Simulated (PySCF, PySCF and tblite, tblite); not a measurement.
**C₆H₁₆Si₂: telling isomers apart by computed NMR**

Aim: see whether computed shieldings tell isomers of C₆H₁₆Si₂ apart.

Computed with tblite 0.8.0 (tight binding) and PySCF 2.14.0 (DFT, with response routines of our own); each step states its level. Atoms count from 0 throughout.

## 1. The molecule as given

24 atoms, charge 0, multiplicity 1; geometry from: MMFF94s geometry. This is the first candidate.

Bonds of the start (Å): C0–C1 1.53, C0–H10 1.09, C0–H8 1.10, C0–H9 1.09, C1–C2 1.52, C1–C7 1.56, C1–H11 1.10, C2–H12 1.09, C2–H13 1.10, C2–Si3 1.89, C4–C5 1.54, C4–H16 1.10, C4–H17 1.11, C5–C7 1.55, C5–H18 1.11, C5–Si6 1.93, C7–H22 1.09, C7–H23 1.10, Si3–C4 1.89, Si3–H14 1.49, Si3–H15 1.46, Si6–H19 1.49, Si6–H20 1.48, Si6–H21 1.48.

## 2. GFN2-xTB relaxation, isomer A, conformer 1

What the job is given:

```
{"job": {"xc": "GFN2-xTB", "basis": "xTB", "kind": "relax"}, "charge": 0, "multiplicity": 1}
C     -2.430200    -1.105700     0.860900
C     -1.335000    -0.099400     0.507900
C     -1.645500     0.579900    -0.821300
Si    -0.331900     1.811400    -1.382100
C      1.264000     0.865000    -1.006000
C      1.251400     0.138600     0.355100
Si     2.927600    -0.754300     0.689600
C      0.048400    -0.817800     0.514400
H     -3.407500    -0.606700     0.906200
H     -2.503700    -1.903400     0.119900
H     -2.260800    -1.565900     1.836700
H     -1.316000     0.652200     1.313500
H     -1.767600    -0.174800    -1.598400
H     -2.609800     1.108300    -0.757000
H     -0.395400     3.036600    -0.533700
H     -0.457100     2.145000    -2.800900
H      2.102200     1.578100    -1.063500
H      1.413900     0.131500    -1.819300
H      1.183400     0.898000     1.158500
H      2.900400    -1.362300     2.054400
H      3.121400    -1.812900    -0.321300
H      4.035300     0.228700     0.614400
H      0.066400    -1.569900    -0.275400
H      0.134600    -1.380500     1.454800
```

Started as:

```bash
$ OMP_NUM_THREADS=1 python ens_run.py task.json out
```

One launch serves the whole session.

Standard output:

```text
step      E/eV     max force
  0    -665.68114    0.680
  1    -665.71336    0.356
  2    -665.73205    0.255
  3    -665.74663    0.283
  4    -665.75940    0.255
  5    -665.76783    0.193
  6    -665.77343    0.172
  7    -665.77690    0.130
  8    -665.77893    0.097
  9    -665.78019    0.089
 10    -665.78134    0.086
 11    -665.78272    0.132
 12    -665.78413    0.117
 13    -665.78526    0.084
 14    -665.78618    0.077
 15    -665.78709    0.076
 16    -665.78799    0.084
 17    -665.78867    0.045
 18    -665.78910    0.036
 19    -665.78910    0.036
 20    -665.78926    0.032
 21    -665.78966    0.030
 22    -665.78973    0.028
 23    -665.79002    0.028
 24    -665.79015    0.023
 25    -665.79030    0.030
 26    -665.79041    0.027
 27    -665.79053    0.030
 28    -665.79064    0.030
 29    -665.79075    0.027
 30    -665.79086    0.033
 31    -665.79098    0.032
 32    -665.79110    0.024
 33    -665.79118    0.022
 34    -665.79125    0.020
 35    -665.79132    0.021
 36    -665.79142    0.028
 37    -665.79153    0.028
 38    -665.79161    0.018
 39    -665.79166    0.015
 40    -665.79171    0.017
 41    -665.79176    0.023
 42    -665.79181    0.018
 43    -665.79184    0.012
 44    -665.79187    0.011
 45    -665.79189    0.011
 46    -665.79191    0.010
 47    -665.79193    0.009
 48    -665.79194    0.008
 49    -665.79195    0.008
 50    -665.79196    0.010
 51    -665.79198    0.009
 52    -665.79199    0.006
 53    -665.79200    0.006
 54    -665.79200    0.009
 55    -665.79201    0.007
 56    -665.79202    0.005
 57    -665.79203    0.005
 58    -665.79203    0.005
 59    -665.79203    0.005
 60    -665.79204    0.004
```

The energy fell by 0.111 eV, and the atoms moved 0.07 Å (root mean square).

## 3. Shieldings, isomer A, conformer 1: B97-2/pcSseg-1 in water

What the job is given:

```
{"job": {"xc": "B97-2", "basis": "pcSseg-1", "solvent": "water", "kind": "nmr", "pop": true}, "charge": 0, "multiplicity": 1}
C     -2.404796    -1.100890     0.894864
C     -1.320865    -0.095227     0.506225
C     -1.666451     0.563636    -0.829791
Si    -0.320868     1.795867    -1.349845
C      1.294251     0.858442    -1.008024
C      1.237776     0.163993     0.356994
Si     2.875641    -0.753010     0.706233
C      0.044571    -0.788922     0.454890
H     -3.378778    -0.617020     0.934269
H     -2.452861    -1.906385     0.164037
H     -2.199105    -1.536303     1.870941
H     -1.282068     0.681737     1.279721
H     -1.775508    -0.216846    -1.586271
H     -2.638473     1.052999    -0.749321
H     -0.387038     3.001990    -0.512027
H     -0.449833     2.165116    -2.763836
H      2.151569     1.532489    -1.040092
H      1.464673     0.108473    -1.783699
H      1.106426     0.938094     1.123379
H      2.830077    -1.351807     2.042247
H      3.061996    -1.806900    -0.294136
H      3.985022     0.199061     0.625826
H      0.062420    -1.475795    -0.395861
H      0.150489    -1.393030     1.360833
```

Standard output:

```text
coarse grid: 19688 points
cycle   1  E = -817.0489464742  dE =  5.110e-01  |g| = 4.881e-01  |ddm| = 4.263e+00
cycle   2  E = -817.0134703133  dE =  3.548e-02  |g| = 6.122e-01  |ddm| = 1.089e+00
cycle   3  E = -817.1149860939  dE = -1.015e-01  |g| = 5.397e-02  |ddm| = 6.640e-01
cycle   4  E = -817.1155762559  dE = -5.902e-04  |g| = 2.457e-02  |ddm| = 7.634e-02
cycle   5  E = -817.1157186734  dE = -1.424e-04  |g| = 4.676e-03  |ddm| = 2.372e-02
cycle   6  E = -817.1157238394  dE = -5.166e-06  |g| = 1.102e-03  |ddm| = 5.589e-03
final grid: 177056 points
cycle   7  E = -817.1511363690  dE = -9.527e-05  |g| = 4.090e-03  |ddm| = 4.059e-02
cycle   8  E = -817.1511363355  dE =  3.352e-08  |g| = 3.094e-03  |ddm| = 6.291e-03
cycle   9  E = -817.1511382842  dE = -1.949e-06  |g| = 1.033e-03  |ddm| = 3.520e-03
cycle  10  E = -817.1511385465  dE = -2.623e-07  |g| = 8.814e-05  |ddm| = 9.902e-04
cycle  11  E = -817.1511385475  dE = -1.069e-09  |g| = 5.014e-05  |ddm| = 1.351e-04
cycle  12  E = -817.1511385482  dE = -6.389e-10  |g| = 6.412e-06  |ddm| = 4.690e-05
converged SCF energy = -817.1511385482

GIAO shielding tensors (ppm)
atom      isotropic    diamagn.    paramagn.     s11        s22        s33       span
  0 C      156.822     246.571     -89.750    133.643    149.530    187.291     53.648
  1 C      148.801     246.680     -97.879    134.104    154.994    157.304     23.200
  2 C      167.625     252.051     -84.426    151.565    164.329    186.979     35.414
  3 Si     401.519     880.485    -478.966    379.091    395.306    430.160     51.069
  4 C      173.527     251.723     -78.197    156.164    177.167    187.249     31.085
  5 C      163.674     250.676     -87.002    155.710    160.627    174.685     18.975
  6 Si     411.372     880.732    -469.360    375.154    383.230    475.730    100.575
  7 C      144.177     251.571    -107.394    132.254    139.164    161.114     28.860
  8 H       30.690      29.428       1.262     26.361     28.242     37.468     11.107
  9 H       30.921      30.577       0.344     27.679     29.014     36.070      8.390
 10 H       30.541      30.140       0.402     25.927     28.288     37.408     11.480
 11 H       30.332      33.986      -3.654     26.925     29.853     34.219      7.294
 12 H       31.326      32.491      -1.164     28.079     29.558     36.342      8.263
 13 H       30.845      31.041      -0.196     25.886     28.992     37.657     11.771
 14 H       27.888      29.985      -2.097     24.698     25.618     33.347      8.649
 15 H       27.812      29.146      -1.334     24.513     25.017     33.906      9.394
 16 H       30.813      30.950      -0.138     25.296     29.296     37.846     12.550
 17 H       31.217      32.388      -1.171     27.288     29.742     36.621      9.332
 18 H       30.646      33.880      -3.234     27.817     29.324     34.798      6.981
 19 H       28.071      29.938      -1.867     24.338     26.125     33.750      9.411
 20 H       28.368      30.013      -1.646     25.226     26.961     32.916      7.691
 21 H       28.199      29.677      -1.478     24.666     26.161     33.769      9.103
 22 H       31.004      35.230      -4.226     27.526     31.521     33.964      6.439
 23 H       30.124      35.150      -5.027     23.618     32.170     34.583     10.965
```

Run time: 48 s. Hardware: 1 thread of Intel Xeon 6985P-C at 2.30GHz, shared host; peak memory 1.3 GiB.

This run: HOMO -6.93 eV, LUMO 0.95 eV; dipole 0.75 D.

Orbitals, density, ELF and potential are computed afterwards from the orbital file.

Frontier orbitals at B97-2/pcSseg-1, with the share of their density that lies nearest to each atom:

```csv
orbital,energy (eV),lies on
HOMO,-6.93,"C4, C5 about 17 % each; Si3, Si6 about 10 % each"
LUMO,0.95,"H19, H20, H21 about 15 % each; Si6 12 %"
```

ELF in a plane through or near 10 of the atoms.

Values, 10 rows by 14 columns:
```
0.00 0.00 0.00 0.00 0.00 0.00 0.00 0.00 0.00 0.00 0.00 0.00 0.00 0.00
0.00 0.00 0.00 0.00 0.00 0.00 0.00 0.00 0.00 0.00 0.00 0.00 0.00 0.00
0.00 0.00 0.00 0.47 0.90 0.05 0.00 0.01 0.04 0.76 0.09 0.00 0.00 0.00
0.00 0.00 0.03 0.91 1.00 0.15 0.89 0.98 0.24 1.00 0.44 0.11 0.00 0.00
0.00 0.10 0.90 0.69 0.57 0.82 0.68 0.57 0.51 0.77 0.99 0.99 0.00 0.00
0.00 0.14 0.99 0.99 0.17 0.64 0.60 0.05 0.82 0.40 0.12 0.00 0.00 0.00
0.00 0.00 0.02 0.01 0.95 0.86 0.84 0.10 0.90 0.94 0.99 0.07 0.00 0.00
0.00 0.00 0.00 0.00 0.74 0.21 0.28 0.11 0.21 0.02 0.01 0.00 0.00 0.00
0.00 0.00 0.00 0.00 0.00 0.00 0.04 0.42 0.22 0.00 0.00 0.00 0.00 0.00
0.00 0.00 0.00 0.00 0.00 0.00 0.00 0.00 0.00 0.00 0.00 0.00 0.00 0.00
```
The map spans 13.2 Å across and 12.1 Å up, centred on the molecule. Atoms in the plane (x, y in Å): C1 (1.3, 0.4), Si3 (0.3, -2.2), C5 (-1.2, 0.1), H8 (3.4, 1.1), H10 (2.2, 2.4), H13 (2.6, -1.3), H16 (-2.1, -1.8), H19 (-2.8, 2.3), H21 (-4.0, 0.2), H23 (-0.2, 1.9).

log10 of the density (e/Å³) in the same plane.

Ten even steps from '0' (-4.0) to '9' (1.6):
```
0000000000000000000000000000
0000000000000000000000000000
0000000000000000000000000000
0000011222110000111110000000
0000123343222222234331100000
0001234665434443456543210000
0012345776445664567754320000
0023456776556776667776531000
0123566886666777777776531000
0134577666797777976555421000
0123456556777556776543210000
0012344455676556677654210000
0001223457777666666764200000
0000012456666797655443100000
0000001344445666543321000000
0000000112234555442100000000
0000000000123444332100000000
0000000000012233221000000000
0000000000000111100000000000
0000000000000000000000000000
```
The map spans 13.2 Å across and 12.1 Å up, centred on the molecule. Atoms in the plane (x, y in Å): C1 (1.3, 0.4), Si3 (0.3, -2.2), C5 (-1.2, 0.1), H8 (3.4, 1.1), H10 (2.2, 2.4), H13 (2.6, -1.3), H16 (-2.1, -1.8), H19 (-2.8, 2.3), H21 (-4.0, 0.2), H23 (-0.2, 1.9).

On the surface of density 0.002 e/bohr³ the electrostatic potential runs from -0.18 to 0.79 V.

## 4. Single-point energy, isomer A, conformer 1: PBE0/def2-SVP in water

The job, as its differences from that of step 3:

```diff
@@ -1,2 +1,2 @@
-{"job": {"xc": "B97-2", "basis": "pcSseg-1", "solvent": "water", "kind": "nmr", "pop": true}, "charge": 0, "multiplicity": 1}
+{"job": {"xc": "PBE0", "basis": "def2-SVP", "solvent": "water", "kind": "sp"}, "charge": 0, "multiplicity": 1}
 C     -2.404796    -1.100890     0.894864
```

Standard output:

```text
coarse grid: 19688 points
cycle   1  E = -816.2082520281  dE =  5.181e-01  |g| = 4.482e-01  |ddm| = 4.645e+00
cycle   2  E = -816.1860692088  dE =  2.218e-02  |g| = 5.369e-01  |ddm| = 1.137e+00
cycle   3  E = -816.2652566731  dE = -7.919e-02  |g| = 4.629e-02  |ddm| = 6.485e-01
cycle   4  E = -816.2656766803  dE = -4.200e-04  |g| = 2.431e-02  |ddm| = 7.863e-02
cycle   5  E = -816.2658221155  dE = -1.454e-04  |g| = 3.803e-03  |ddm| = 2.749e-02
cycle   6  E = -816.2658257008  dE = -3.585e-06  |g| = 9.270e-04  |ddm| = 5.853e-03
final grid: 177056 points
cycle   7  E = -816.3743610591  dE = -4.937e-05  |g| = 9.066e-03  |ddm| = 4.345e-02
cycle   8  E = -816.3743483798  dE =  1.268e-05  |g| = 1.138e-02  |ddm| = 2.272e-02
cycle   9  E = -816.3743836372  dE = -3.526e-05  |g| = 6.321e-04  |ddm| = 1.298e-02
cycle  10  E = -816.3743837301  dE = -9.288e-08  |g| = 2.037e-04  |ddm| = 9.502e-04
cycle  11  E = -816.3743837404  dE = -1.025e-08  |g| = 4.341e-05  |ddm| = 2.449e-04
cycle  12  E = -816.3743837408  dE = -4.577e-10  |g| = 1.570e-05  |ddm| = 7.559e-05
converged SCF energy = -816.3743837408
```

Wall time 14 s (1 thread of Intel Xeon 6985P-C at 2.30GHz, shared host); peak memory 0.93 GiB.

Key values: HOMO -7.13 eV, LUMO 1.14 eV; dipole 0.81 D.

## 5. Boltzmann average, isomer A: properties at B97-2/pcSseg-1 in water

What the job is given:

```
{"job": {"study": "conf", "smiles": "C[C@@H]1C[SiH2]C[C@H]([SiH3])C1", "search": {"seed": 3052, "n_embed": 60, "ff_keep": 14, "window": 2.5, "nmax": 4, "temps": [250, 298.15, 350], "t_ref": 298.15, "order": 0.002}, "level": {"nmr": {"xc": "B97-2", "basis": "pcSseg-1", "solvent": "water"}, "sp": {"xc": "PBE0", "basis": "def2-SVP", "solvent": "water"}}, "kind": "conf"}, "charge": 0, "multiplicity": 1}
C     -2.404796    -1.100890     0.894864
C     -1.320865    -0.095227     0.506225
C     -1.666451     0.563636    -0.829791
Si    -0.320868     1.795867    -1.349845
C      1.294251     0.858442    -1.008024
C      1.237776     0.163993     0.356994
Si     2.875641    -0.753010     0.706233
C      0.044571    -0.788922     0.454890
H     -3.378778    -0.617020     0.934269
H     -2.452861    -1.906385     0.164037
H     -2.199105    -1.536303     1.870941
H     -1.282068     0.681737     1.279721
H     -1.775508    -0.216846    -1.586271
H     -2.638473     1.052999    -0.749321
H     -0.387038     3.001990    -0.512027
H     -0.449833     2.165116    -2.763836
H      2.151569     1.532489    -1.040092
H      1.464673     0.108473    -1.783699
H      1.106426     0.938094     1.123379
H      2.830077    -1.351807     2.042247
H      3.061996    -1.806900    -0.294136
H      3.985022     0.199061     0.625826
H      0.062420    -1.475795    -0.395861
H      0.150489    -1.393030     1.360833
```

Standard output:

```text
conformer  sym    E(xTB)   E(DFT)   G(298.15 K)  weight  dipole/D
    1     C1      0.000    0.000    0.000   1.0000    0.807

mean shielding (ppm) by class
class atoms           250 K   298.15 K      350 K
  0 C  0            156.822    156.822    156.822
  1 C  1            148.801    148.801    148.801
  2 C  2            167.625    167.625    167.625
  3 Si 3            401.519    401.519    401.519
  4 C  4            173.527    173.527    173.527
  5 C  5            163.674    163.674    163.674
  6 Si 6            411.372    411.372    411.372
  7 C  7            144.177    144.177    144.177
  8 H  8,9,10        30.718     30.718     30.718
  9 H  11            30.332     30.332     30.332
 10 H  12            31.326     31.326     31.326
 11 H  13            30.845     30.845     30.845
 12 H  14            27.887     27.887     27.887
 13 H  15            27.812     27.812     27.812
 14 H  16            30.813     30.813     30.813
 15 H  17            31.217     31.217     31.217
 16 H  18            30.646     30.646     30.646
 17 H  19,20,21      28.213     28.213     28.213
 18 H  22            31.004     31.004     31.004
 19 H  23            30.124     30.124     30.124
```

Hardware: 1 thread of Intel Xeon 6985P-C at 2.30GHz, shared host.

The search (ETKDG and KDG, MMFF94s, GFN2-xTB) embedded 60 structures, kept 6 distinct ones after the force field and 4 after xTB; 1 was carried on (window 2.5 kcal/mol at the search's own energies). Energies: PBE0/def2-SVP in water with D3(BJ).

The conformers at 298 K:

```csv
no.,group,mirror pair,ΔE xTB,ΔE DFT,ΔG,weight (%),μ (D),"A, B, C (GHz)"
1,C1,no,0.00,0.00,0.00,100.0,0.81,"1.79, 1.00, 0.68"
```

Energies in kcal/mol. ΔG holds xTB vibrations and rotation, symmetry numbers and mirror pairs.

Shifts against references run at the same level (¹H TMS 31.80, ²⁹Si TMS 354.2, ¹³C TMS 187.1 ppm of shielding), by class of atoms, at 298 K:

```csv
atoms,environment,average
C7,sp3 CH2 in a ring,42.9
C1,sp3 CH in a ring,38.3
C0,methyl carbon,30.3
C5,sp3 CH bonded to Si,23.4
C2,sp3 CH2 bonded to Si,19.5
C4,sp3 CH2 bonded to Si,13.6
H15,"hydrogen on a silicon bonded to 2 C, in a 6-membered ring",3.98
H14,"hydrogen on a silicon bonded to 2 C, in a 6-membered ring",3.91
"H19, H20, H21",hydrogen on a silicon bonded to C,3.58
H23,hydrogen on an sp3 CH2 in a ring,1.67
H11,hydrogen on an sp3 CH in a ring,1.46
H18,hydrogen on an sp3 CH bonded to Si,1.15
"H8, H9, H10",hydrogen on a methyl carbon,1.08
H16,hydrogen on an sp3 CH2 bonded to Si,0.98
H13,hydrogen on an sp3 CH2 bonded to Si,0.95
H22,hydrogen on an sp3 CH2 in a ring,0.79
H17,hydrogen on an sp3 CH2 bonded to Si,0.58
H12,hydrogen on an sp3 CH2 bonded to Si,0.47
Si3,"silicon bonded to 2 C, 2 H, in a 6-membered ring",-47.3
Si6,"silicon bonded to C, 3 H",-57.2
```

Effective distances for nuclear Overhauser effects, ⟨r⁻⁶⟩^(−1/6) as a mean over all pairs of two classes, so longer than the nearest pair where a class holds remote atoms (Å): H12···H13 1.75; H16···H17 1.75; H22···H23 1.76; H14···H15 2.40; H11···H18 2.41; H11···H13 2.47; H16···H18 2.48; H11···H23 2.52.

## 6. GFN2-xTB relaxation, isomer B, conformer 1

What the job is given:

```
{"job": {"xc": "GFN2-xTB", "basis": "xTB", "kind": "relax"}, "charge": 0, "multiplicity": 1}
C     -1.927400    -1.925600    -0.222200
C     -0.934200    -0.768400    -0.343700
C     -1.669100     0.570300    -0.259400
Si    -0.538600     2.076700    -0.333900
C      0.859300     1.567700     0.849300
C      1.326300     0.097200     0.704000
Si     2.576700    -0.214700    -0.726900
C      0.161100    -0.913900     0.770000
H     -2.687900    -1.858500    -1.008900
H     -1.438000    -2.891600    -0.319300
H     -2.453500    -1.909900     0.743800
H     -0.454200    -0.863400    -1.315900
H     -2.405600     0.645600    -1.074200
H     -2.247300     0.623800     0.668500
H     -1.222600     3.312300     0.139600
H     -0.007400     2.249700    -1.686200
H      0.480700     1.714100     1.864700
H      1.697200     2.260700     0.723200
H      1.947000    -0.097800     1.601200
H      1.903600    -0.022200    -2.022900
H      3.706800     0.739100    -0.599900
H      3.080700    -1.607900    -0.631000
H      0.569500    -1.929900     0.740000
H     -0.334900    -0.833600     1.747800
```

Standard output:

```text
step      E/eV     max force
  0    -665.62044    0.945
  1    -665.64999    0.298
  2    -665.66628    0.263
  3    -665.68724    0.507
  4    -665.70130    0.375
  5    -665.70912    0.207
  6    -665.71351    0.140
  7    -665.71679    0.158
  8    -665.71908    0.110
  9    -665.72075    0.114
 10    -665.72230    0.105
 11    -665.72401    0.120
 12    -665.72572    0.107
 13    -665.72718    0.089
 14    -665.72843    0.082
 15    -665.72966    0.092
 16    -665.73096    0.106
 17    -665.73218    0.071
 18    -665.73321    0.069
 19    -665.73412    0.078
 20    -665.73508    0.078
 21    -665.73611    0.070
 22    -665.73711    0.068
 23    -665.73801    0.069
 24    -665.73886    0.057
 25    -665.73982    0.069
 26    -665.74095    0.089
 27    -665.74213    0.091
 28    -665.74307    0.054
 29    -665.74366    0.046
 30    -665.74407    0.046
 31    -665.74446    0.041
 32    -665.74485    0.040
 33    -665.74485    0.040
 34    -665.74502    0.031
 35    -665.74522    0.022
 36    -665.74529    0.024
 37    -665.74551    0.028
 38    -665.74569    0.033
 39    -665.74591    0.032
 40    -665.74609    0.028
 41    -665.74626    0.030
 42    -665.74642    0.030
 43    -665.74658    0.025
 44    -665.74672    0.025
 45    -665.74684    0.023
 46    -665.74698    0.033
 47    -665.74716    0.037
 48    -665.74737    0.040
 49    -665.74758    0.041
 50    -665.74777    0.043
 51    -665.74798    0.039
 52    -665.74823    0.041
 53    -665.74850    0.041
 54    -665.74872    0.031
 55    -665.74890    0.035
 56    -665.74908    0.036
 57    -665.74932    0.035
 58    -665.74959    0.033
 59    -665.74987    0.044
 60    -665.75015    0.054
 61    -665.75051    0.053
 62    -665.75098    0.063
 63    -665.75148    0.052
 64    -665.75189    0.034
 65    -665.75218    0.035
 66    -665.75244    0.033
 67    -665.75277    0.038
 68    -665.75309    0.033
 69    -665.75332    0.033
 70    -665.75347    0.027
 71    -665.75357    0.024
 72    -665.75365    0.023
 73    -665.75373    0.028
 74    -665.75386    0.036
 75    -665.75402    0.034
 76    -665.75418    0.032
 77    -665.75430    0.020
 78    -665.75437    0.018
 79    -665.75443    0.018
 80    -665.75449    0.015
 81    -665.75454    0.015
 82    -665.75459    0.012
 83    -665.75462    0.012
 84    -665.75465    0.012
 85    -665.75469    0.012
 86    -665.75473    0.014
 87    -665.75477    0.013
 88    -665.75480    0.012
 89    -665.75483    0.009
 90    -665.75485    0.008
 91    -665.75487    0.009
 92    -665.75489    0.012
 93    -665.75490    0.013
 94    -665.75492    0.011
 95    -665.75494    0.009
 96    -665.75496    0.009
 97    -665.75498    0.009
 98    -665.75499    0.008
 99    -665.75501    0.009
100    -665.75503    0.009
101    -665.75505    0.010
102    -665.75507    0.009
103    -665.75509    0.008
104    -665.75510    0.007
105    -665.75512    0.008
106    -665.75513    0.008
107    -665.75515    0.007
108    -665.75516    0.007
109    -665.75517    0.007
110    -665.75518    0.006
111    -665.75520    0.008
112    -665.75521    0.007
113    -665.75522    0.006
114    -665.75523    0.005
115    -665.75524    0.005
116    -665.75525    0.006
117    -665.75525    0.007
118    -665.75526    0.005
119    -665.75527    0.004
120    -665.75527    0.004
```

Hardware: 1 thread of Intel Xeon 6985P-C at 2.30GHz, shared host.

The energy fell by 0.135 eV, and the atoms moved 0.19 Å (root mean square).

(Part 1 of 4 ends here.)
